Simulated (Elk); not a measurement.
Wanted: the native input for an Elk 11.2.3 (patched build) run.

```
Task                                      : electric field gradients
Functional                                : PBE
Potentials or basis                       : APW+lo
rgkmax                                    : 7
k mesh                                    : 2 × 4 × 2
Occupations                               : fermi-dirac, width 0.05 eV
Spin                                      : collinear spin, ferromagnetic start
Seed fields in the spheres                : [0.0, 0.0, 3.0, 3.0, 0.0, 0.0, 0.0, 0.0, 0.0] a.u.
Local orbitals added to the species files : ["Cs f", "S d"]
tasks                                     : [0, 115, 110]
Muffin-tin radii                          : Cs 2.57, Te 2.39, Li 1.65, Cr 2.21, S 2.02 bohr
gmaxvr                                    : 18
lmaxapw                                   : 10
lmaxo                                     : 10
nrmtscf                                   : 1.5
nempty                                    : 12
epspot                                    : 1e-06
epsengy                                   : 1e-05
maxscl                                    : 120
lmaxi                                     : 2
spinpol                                   : yes
reducebf                                  : 0.5
```

CsLiCr2Te2S3:

```
Cs Li Cr Te S
1.0
     7.05684    0.00000    0.00788
     0.00000    3.98060    0.00000
    -2.68302    0.00000    8.67869
Cs Li Cr Te S
1 1 2 2 3
Direct
  0.07739 0.00000 0.37706
  0.86424 0.50000 0.78883
  0.12646 0.00000 0.94616
  0.59290 0.50000 0.97165
  0.50838 0.00000 0.15270
  0.55612 0.00000 0.74893
  0.87426 0.00000 0.68502
  0.25176 0.50000 0.84402
  0.96294 0.50000 0.05357
```

The cell was built by a generator and needn't be a form met in nature.

The input as run:

elk.in

```
tasks
  0
  115
  110

xctype
  20

rgkmax
  7.0

gmaxvr
  18.0

lmaxapw
  10

lmaxo
  10

nrmtscf
  1.5

nempty
  12

epspot
  1e-06

epsengy
  1e-05

maxscl
  120

stype
  3

swidth
  0.001837466

lmaxi
  2

spinpol
  .true.

reducebf
  0.5

sppath
  './'

avec
  13.33549490530 0.00000000000 0.01489104186
  0.00000000000 7.52224381169 0.00000000000
  -5.07017298689 0.00000000000 16.40034722053

atoms
  5
  'Cs.in'
  1
  0.0773900000 0.0000000000 0.3770600000   0.000 0.000 0.000
  'Li.in'
  1
  0.8642400000 0.5000000000 0.7888300000   0.000 0.000 0.000
  'Cr.in'
  2
  0.1264600000 0.0000000000 0.9461600000   0.000 0.000 3.000
  0.5929000000 0.5000000000 0.9716500000   0.000 0.000 3.000
  'Te.in'
  2
  0.5083800000 0.0000000000 0.1527000000   0.000 0.000 0.000
  0.5561200000 0.0000000000 0.7489300000   0.000 0.000 0.000
  'S.in'
  3
  0.8742600000 0.0000000000 0.6850200000   0.000 0.000 0.000
  0.2517600000 0.5000000000 0.8440200000   0.000 0.000 0.000
  0.9629400000 0.5000000000 0.0535700000   0.000 0.000 0.000

ngridk
  2 4 2
```

Cs.in

```
 'Cs'                                       : spsymb
 'caesium'                                  : spname
  -55.0000                                  : spzn
   242271.8146                              : spmass
  0.269680E-06    2.5700    71.5422    700    : rminsp, rmt, rmaxsp, nrmt
  18                                        : nstsp
   1   0   1   2.00000  T                   : nsp, lsp, ksp, occsp, spcore
   2   0   1   2.00000  T
   2   1   1   2.00000  T
   2   1   2   4.00000  T
   3   0   1   2.00000  T
   3   1   1   2.00000  T
   3   1   2   4.00000  T
   3   2   2   4.00000  T
   3   2   3   6.00000  T
   4   0   1   2.00000  T
   4   1   1   2.00000  T
   4   1   2   4.00000  T
   4   2   2   4.00000  F
   4   2   3   6.00000  F
   5   0   1   2.00000  F
   5   1   1   2.00000  F
   5   1   2   4.00000  F
   6   0   1   1.00000  F
   1                                        : apword
    0.1500   0  F                           : apwe0, apwdm, apwve
   0                                        : nlx
  7    : nlorb
   0   2                                    : lorbl, lorbord
    0.1500   0  F                           : lorbe0, lorbdm, lorbve
    0.1500   1  F
   1   2                                    : lorbl, lorbord
    0.1500   0  F                           : lorbe0, lorbdm, lorbve
    0.1500   1  F
   2   2                                    : lorbl, lorbord
    0.1500   0  F                           : lorbe0, lorbdm, lorbve
    0.1500   1  F
   2   2                                    : lorbl, lorbord
    0.1500   0  F                           : lorbe0, lorbdm, lorbve
   -2.6912   0  T
   0   2                                    : lorbl, lorbord
    0.1500   0  F                           : lorbe0, lorbdm, lorbve
   -0.9872   0  T
   1   2                                    : lorbl, lorbord
    0.1500   0  F                           : lorbe0, lorbdm, lorbve
   -0.4810   0  T
   3   2
    0.5000   0  F
    0.5000   1  F
```

Li.in

```
 'Li'                                       : spsymb
 'lithium'                                  : spname
  -3.00000                                  : spzn
   12652.66898                              : spmass
  0.115470E-05    1.6500    55.0825    300    : rminsp, rmt, rmaxsp, nrmt
   2                                        : nstsp
   1   0   1   2.00000  F                   : nsp, lsp, ksp, occsp, spcore
   2   0   1   1.00000  F
   1                                        : apword
    0.1500   0  F                           : apwe0, apwdm, apwve
   0                                        : nlx
   3                                        : nlorb
   0   2                                    : lorbl, lorbord
    0.1500   0  F                           : lorbe0, lorbdm, lorbve
    0.1500   1  F
   1   2                                    : lorbl, lorbord
    0.1500   0  F                           : lorbe0, lorbdm, lorbve
    0.1500   1  F
   0   2                                    : lorbl, lorbord
    0.1500   0  F                           : lorbe0, lorbdm, lorbve
   -1.8784   0  T
```

Cr.in

```
 'Cr'                                       : spsymb
 'chromium'                                 : spname
  -24.0000                                  : spzn
   94783.09202                              : spmass
  0.408248E-06    2.2100    49.5382    500    : rminsp, rmt, rmaxsp, nrmt
  10                                        : nstsp
   1   0   1   2.00000  T                   : nsp, lsp, ksp, occsp, spcore
   2   0   1   2.00000  T
   2   1   1   2.00000  T
   2   1   2   4.00000  T
   3   0   1   2.00000  F
   3   1   1   2.00000  F
   3   1   2   4.00000  F
   3   2   2   3.00000  F
   3   2   3   2.00000  F
   4   0   1   1.00000  F
   1                                        : apword
    0.1500   0  F                           : apwe0, apwdm, apwve
   0                                        : nlx
   6                                        : nlorb
   0   2                                    : lorbl, lorbord
    0.1500   0  F                           : lorbe0, lorbdm, lorbve
    0.1500   1  F
   1   2                                    : lorbl, lorbord
    0.1500   0  F                           : lorbe0, lorbdm, lorbve
    0.1500   1  F
   2   2                                    : lorbl, lorbord
    0.1500   0  F                           : lorbe0, lorbdm, lorbve
    0.1500   1  F
   0   2                                    : lorbl, lorbord
    0.1500   0  F                           : lorbe0, lorbdm, lorbve
   -2.7020   0  T
   1   2                                    : lorbl, lorbord
    0.1500   0  F                           : lorbe0, lorbdm, lorbve
   -1.6530   0  T
   2   2                                    : lorbl, lorbord
    0.1500   0  F                           : lorbe0, lorbdm, lorbve
   -0.1134   0  T
```

Te.in

```
 'Te'                                       : spsymb
 'tellurium'                                : spname
  -52.0000                                  : spzn
   232600.5708                              : spmass
  0.277350E-06    2.3900    40.9670    600    : rminsp, rmt, rmaxsp, nrmt
  17                                        : nstsp
   1   0   1   2.00000  T                   : nsp, lsp, ksp, occsp, spcore
   2   0   1   2.00000  T
   2   1   1   2.00000  T
   2   1   2   4.00000  T
   3   0   1   2.00000  T
   3   1   1   2.00000  T
   3   1   2   4.00000  T
   3   2   2   4.00000  T
   3   2   3   6.00000  T
   4   0   1   2.00000  T
   4   1   1   2.00000  T
   4   1   2   4.00000  T
   4   2   2   4.00000  F
   4   2   3   6.00000  F
   5   0   1   2.00000  F
   5   1   1   2.00000  F
   5   1   2   2.00000  F
   1                                        : apword
    0.1500   0  F                           : apwe0, apwdm, apwve
   0                                        : nlx
   5                                        : nlorb
   0   2                                    : lorbl, lorbord
    0.1500   0  F                           : lorbe0, lorbdm, lorbve
    0.1500   1  F
   1   2                                    : lorbl, lorbord
    0.1500   0  F                           : lorbe0, lorbdm, lorbve
    0.1500   1  F
   2   2                                    : lorbl, lorbord
    0.1500   0  F                           : lorbe0, lorbdm, lorbve
    0.1500   1  F
   2   2                                    : lorbl, lorbord
    0.1500   0  F                           : lorbe0, lorbdm, lorbve
   -1.5022   0  T
   0   2                                    : lorbl, lorbord
    0.1500   0  F                           : lorbe0, lorbdm, lorbve
   -0.5594   0  T
```

S.in

```
 'S'                                        : spsymb
 'sulphur'                                  : spname
  -16.0000                                  : spzn
   58450.91931                              : spmass
  0.500000E-06    2.0200    35.5775    400    : rminsp, rmt, rmaxsp, nrmt
   7                                        : nstsp
   1   0   1   2.00000  T                   : nsp, lsp, ksp, occsp, spcore
   2   0   1   2.00000  T
   2   1   1   2.00000  T
   2   1   2   4.00000  T
   3   0   1   2.00000  F
   3   1   1   2.00000  F
   3   1   2   2.00000  F
   1                                        : apword
    0.1500   0  F                           : apwe0, apwdm, apwve
   0                                        : nlx
  4    : nlorb
   0   2                                    : lorbl, lorbord
    0.1500   0  F                           : lorbe0, lorbdm, lorbve
    0.1500   1  F
   1   2                                    : lorbl, lorbord
    0.1500   0  F                           : lorbe0, lorbdm, lorbve
    0.1500   1  F
   0   2                                    : lorbl, lorbord
    0.1500   0  F                           : lorbe0, lorbdm, lorbve
   -0.6346   0  T
   2   2
    0.3000   0  F
    0.3000   1  F
```

Potentials or basis: APW+lo.

The run is started by

```console
$ OMP_NUM_THREADS=16 elk
```

It gave:

```
Band gap on the k mesh : 0.47 eV, indirect (least direct gap 0.77 eV)
Net moment             : 6.00 μB per cell
Site moments           : Cs -0.00; Li +0.00; Cr +2.94, +2.81; Te -0.14, -0.05; S -0.03, -0.11, -0.06 μB
```

Caveat: the k mesh is coarse (spacing up to 0.47 Å⁻¹), so the values aren't converged; quantities at the nuclei are uncertain in these runs; no other magnetic states were tried; this version of the program is known to err on some quantities of such runs, which are left out of the summary and shouldn't be taken from the log; the basis is light, so values aren't converged; spin-orbit coupling is left out, which moves the levels of the heavy elements; only a ferromagnetic start was run, and an antiferromagnetic order may lie lower in energy; some core charge leaks from the spheres.

Run time: 24 min on 16 threads of Intel(R) Xeon(R) Platinum 8259CL CPU @ 2.50GHz (Skylake/Cascade Lake) (shared host), peak memory 4.4 GiB.
